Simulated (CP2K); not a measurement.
# C2H7As (AsH2Et): GFN2-xTB

Aim: the energy change on altering one bond length of C2H7As (AsH2Et) at GFN2-xTB, from 2 runs. 

The results are computed with CP2K 2026.2.

1 further run of the same task is left out (it didn't finish).

### 1 The system as given

C2H7As: 10 atoms, total charge 0, spin state singlet. As SMILES, `[H][As]([H])CC`. Geometry: a GFN2-xTB relaxation, a rough one for these elements and not checked as a minimum. This is one conformer, not always the lowest.

Bond lengths: As1–C4 1.991 Å, C4–C5 1.523 Å, As1–H2 1.504 Å, As1–H3 1.503 Å, C4–H6 1.092 Å, C4–H7 1.094 Å, C5–H8 1.089 Å, C5–H9 1.091 Å, C5–H10 1.091 Å. Some angles: As1–C4–C5 111.3°, As1–C4–H6 110.1°, As1–C4–H7 107.9°, C5–C4–H6 110.2°, C5–C4–H7 109.6°, H2–As1–C4 94.3°, H3–As1–C4 94.0°, C4–C5–H8 111.1°, C4–C5–H9 110.4°, C4–C5–H10 110.6°.

### 2 Energy and forces at GFN2-xTB

molecule.xyz

```xyz
10

As     0.357450     1.616060     0.645060
H      1.725270     1.391980     0.062480
H      0.069530     2.598510    -0.455570
C     -0.468390     0.081890    -0.318740
C     -0.064880    -1.246890     0.306280
H     -0.184920     0.104780    -1.373330
H     -1.555180     0.197480    -0.267440
H     -0.528750    -2.083170    -0.215390
H      1.017420    -1.374240     0.263260
H     -0.367540    -1.286390     1.353390
```

qs.inp

```
&GLOBAL
   PROJECT qs
   RUN_TYPE ENERGY_FORCE
   PRINT_LEVEL MEDIUM
&END

&FORCE_EVAL
   METHOD QS
   &DFT
      ! Quickstep
      &QS
         METHOD XTB
         EPS_DEFAULT 1.0E-10
         &XTB
            GFN_TYPE TBLITE
            &TBLITE
               METHOD GFN2
            &END
            CHECK_ATOMIC_CHARGES F
         &END
      &END
      &POISSON
         PERIODIC NONE
         POISSON_SOLVER ANALYTIC
      &END
      ! SCF settings
      &SCF
         SCF_GUESS ATOMIC
         EPS_SCF 1.0E-07
         MAX_SCF 150
         ADDED_MOS 2
         &DIAGONALIZATION
            ALGORITHM STANDARD
         &END
         &MIXING
            METHOD DIRECT_P_MIXING
            ALPHA 0.4
         &END
      &END
      &PRINT
         &MOMENTS
            PERIODIC F
            REFERENCE COM
            MAX_MOMENT 1
         &END
         &MO ON
            ENERGIES T
            OCCUPATION_NUMBERS T
            NDIGITS 6
            &EACH
               QS_SCF 0
            &END
            ADD_LAST NUMERIC
         &END
         &HIRSHFELD OFF
         &END
      &END
   &END
   &SUBSYS
      &CELL
         ABC 13.3 14.7 12.7
         PERIODIC NONE
      &END
      &TOPOLOGY
         COORD_FILE_NAME molecule.xyz
         COORD_FILE_FORMAT XYZ
         &CENTER_COORDINATES
         &END
      &END
   &END
   ! extra output
   &PRINT
      &FORCES ON
      &END
   &END
&END
```

Run with:

```sh
OMP_NUM_THREADS=1 cp2k.psmp -i qs.inp > qs.out 2>&1
```

What it wrote:

```text
CP2K| version string:                                       CP2K version 2026.2
[...]
 GLOBAL| Method name                                                        CP2K
[...]
 GLOBAL| Run type                                                   ENERGY_FORCE
[...]
                             - Atoms:                                         10
[...]
                             - Spherical basis functions:                     24
[...]
 Number of electrons:                                                         20
[...]
  *** SCF run converged in    13 steps ***
[...]
  Fermi energy:                                                -0.19420576692568
[...]
 TB_DIPOLE| Moment [Debye]         -0.16292957      -0.24750478       0.30644641
 TB_DIPOLE| Derivative [a.u.]       0.00000000       0.00000000       0.00000000
[...]
 ENERGY| Total FORCE_EVAL ( QS ) energy [hartree]            -10.199279163946104
 FORCES| Atomic forces [hartree/bohr]
 FORCES|   Atom     x               y               z               |f|
 FORCES|      1 -1.39853113E-04 -2.01050641E-05  1.58579671E-04   2.12392606E-04
 FORCES|      2  6.98032993E-05  4.88626612E-05 -9.13515766E-05   1.24920658E-04
 FORCES|      3  4.30386390E-05  6.41214576E-06 -6.55129730E-05   7.86472485E-05
 FORCES|      4  3.70329589E-05  1.24399213E-04  3.13533247E-05   1.33527657E-04
 FORCES|      5  1.95865855E-04 -7.65317991E-05  3.56462991E-05   2.13286680E-04
 FORCES|      6  4.04846213E-05  1.69331710E-05  1.13212817E-05   4.53200647E-05
 FORCES|      7 -1.25696865E-04  3.68421939E-05 -3.64137909E-05   1.35952246E-04
 FORCES|      8 -8.13972707E-05 -1.17612026E-04  1.06114730E-05   1.43424920E-04
 FORCES|      9 -4.63359449E-05 -6.33192902E-05 -7.76483118E-06   7.88457031E-05
 FORCES|     10  7.05782001E-06  4.41187949E-05 -4.64688781E-05   6.44642344E-05
 FORCES| Sum    -1.11003668E-16  3.43014462E-17 -4.94260665E-17
 FORCES| Total atomic force                                       1.26259018E-16
[...]
```

Run time: 0.31 s. Hardware: 1 thread of Arm Neoverse V1, shared host.

### 3 The distorted shape at the same level

molecule.xyz

```xyz
10

As     0.220633     1.638474     0.703333
H      1.725270     1.391980     0.062480
H     -0.067287     2.620924    -0.397297
C     -0.605207     0.104304    -0.260467
C     -0.201697    -1.224476     0.364553
H     -0.321737     0.127194    -1.315057
H     -1.691997     0.219894    -0.209167
H     -0.665567    -2.060756    -0.157117
H      0.880603    -1.351826     0.321533
H     -0.504357    -1.263976     1.411663
```

job.inp

```
&GLOBAL
  PROJECT_NAME job
  RUN_TYPE ENERGY_FORCE
  PRINT_LEVEL MEDIUM
&END GLOBAL
&FORCE_EVAL
  METHOD QUICKSTEP
  &DFT
    &QS
      METHOD XTB
      EPS_DEFAULT 1.0E-10
      &XTB
        GFN_TYPE TBLITE
        &TBLITE
          METHOD GFN2
        &END TBLITE
        CHECK_ATOMIC_CHARGES F
      &END XTB
    &END QS
    &POISSON
      PERIODIC NONE
      POISSON_SOLVER ANALYTIC
    &END POISSON
    ! SCF settings
    &SCF
      SCF_GUESS ATOMIC
      EPS_SCF 1.0E-07
      MAX_SCF 150
      ADDED_MOS 2
      &DIAGONALIZATION
        ALGORITHM STANDARD
      &END DIAGONALIZATION
      &MIXING
        METHOD DIRECT_P_MIXING
        ALPHA 0.4
      &END MIXING
    &END SCF
    &PRINT
      &MOMENTS
        PERIODIC F
        REFERENCE COM
        MAX_MOMENT 1
      &END MOMENTS
      &MO ON
        ENERGIES T
        OCCUPATION_NUMBERS T
        NDIGITS 6
        &EACH
          QS_SCF 0
        &END EACH
        ADD_LAST NUMERIC
      &END MO
      &HIRSHFELD OFF
      &END HIRSHFELD
    &END PRINT
  &END DFT
  &SUBSYS
    ! vacuum box
    &CELL
      ABC 13.4 14.7 12.7
      PERIODIC NONE
    &END CELL
    &TOPOLOGY
      COORD_FILE_NAME molecule.xyz
      COORD_FILE_FORMAT XYZ
      &CENTER_COORDINATES
      &END CENTER_COORDINATES
    &END TOPOLOGY
  &END SUBSYS
  ! extra output
  &PRINT
    &FORCES ON
    &END FORCES
  &END PRINT
&END FORCE_EVAL
```

Run with:

```sh
OMP_NUM_THREADS=1 cp2k.psmp -i job.inp > job.out 2>&1
```

What it wrote:

```text
CP2K| version string:                                       CP2K version 2026.2
[...]
 GLOBAL| Method name                                                        CP2K
[...]
 GLOBAL| Run type                                                   ENERGY_FORCE
[...]
                             - Atoms:                                         10
[...]
                             - Spherical basis functions:                     24
[...]
 Number of electrons:                                                         20
[...]
  *** SCF run converged in    13 steps ***
[...]
  Fermi energy:                                                -0.21547782133383
[...]
 TB_DIPOLE| Moment [Debye]         -0.42160929      -0.21405503       0.34678009
 TB_DIPOLE| Derivative [a.u.]       0.00000000       0.00000000       0.00000000
[...]
 ENERGY| Total FORCE_EVAL ( QS ) energy [hartree]            -10.195142558951121
 FORCES| Atomic forces [hartree/bohr]
 FORCES|   Atom     x               y               z               |f|
 FORCES|      1  2.21951480E-02 -4.58822305E-03 -9.79864831E-03   2.46918994E-02
 FORCES|      2 -2.30964013E-02  4.27095144E-03  9.56279101E-03   2.53600424E-02
 FORCES|      3  5.08011802E-04 -2.37653881E-04 -2.31294376E-04   6.06673262E-04
 FORCES|      4  6.51898803E-04  6.83863373E-05  4.09542542E-05   6.56754133E-04
 FORCES|      5  1.38044788E-04 -5.69376223E-05 -4.09745305E-06   1.49382212E-04
 FORCES|      6 -4.24024402E-05  1.72214278E-04  3.37692839E-04   3.81434369E-04
 FORCES|      7  5.75911061E-06  3.10586465E-04  1.86187668E-04   3.62164282E-04
 FORCES|      8 -1.44916826E-04 -1.29987040E-04 -6.45884774E-06   1.94779962E-04
 FORCES|      9 -2.65515798E-04  2.05700290E-04 -3.13246708E-05   3.37331414E-04
 FORCES|     10  5.03738085E-05 -1.50372189E-05 -5.58021102E-05   7.66649466E-05
 FORCES| Sum     3.02018068E-17  5.06864516E-17  6.77626358E-17
 FORCES| Total atomic force                                       8.98500991E-17
[...]
```

It took 0.28 s on 1 thread of Arm Neoverse V1, shared host.

### 4 Results

Level: GFN2-xTB.

```
                                                          quantity         value
                                         first shape: total energy  -10.19928 Eh
            first shape: dipole moment (from atomic charges alone)        0.43 D
                                          first shape: HOMO energy     -10.60 eV
                                          first shape: LUMO energy      -4.39 eV
                                        first shape: HOMO–LUMO gap       6.22 eV
                             first shape: largest force on an atom    0.011 eV/Å
                                     distorted shape: total energy  -10.19514 Eh
        distorted shape: dipole moment (from atomic charges alone)        0.59 D
                                      distorted shape: HOMO energy     -10.64 eV
                                      distorted shape: LUMO energy      -4.97 eV
                                    distorted shape: HOMO–LUMO gap       5.68 eV
                         distorted shape: largest force on an atom    1.304 eV/Å
energy change with the As1–H2 bond stretched from 1.504 to 1.654 Å      0.113 eV
```

With the As1–H2 bond stretched from 1.504 to 1.654 Å the energy rises by 0.11 eV (10.9 kJ/mol). The dipole (first shape) comes from point charges on the atoms alone, without atomic dipoles, so it is partial. The dipole (distorted shape) comes from point charges on the atoms alone, without atomic dipoles, so it is partial.
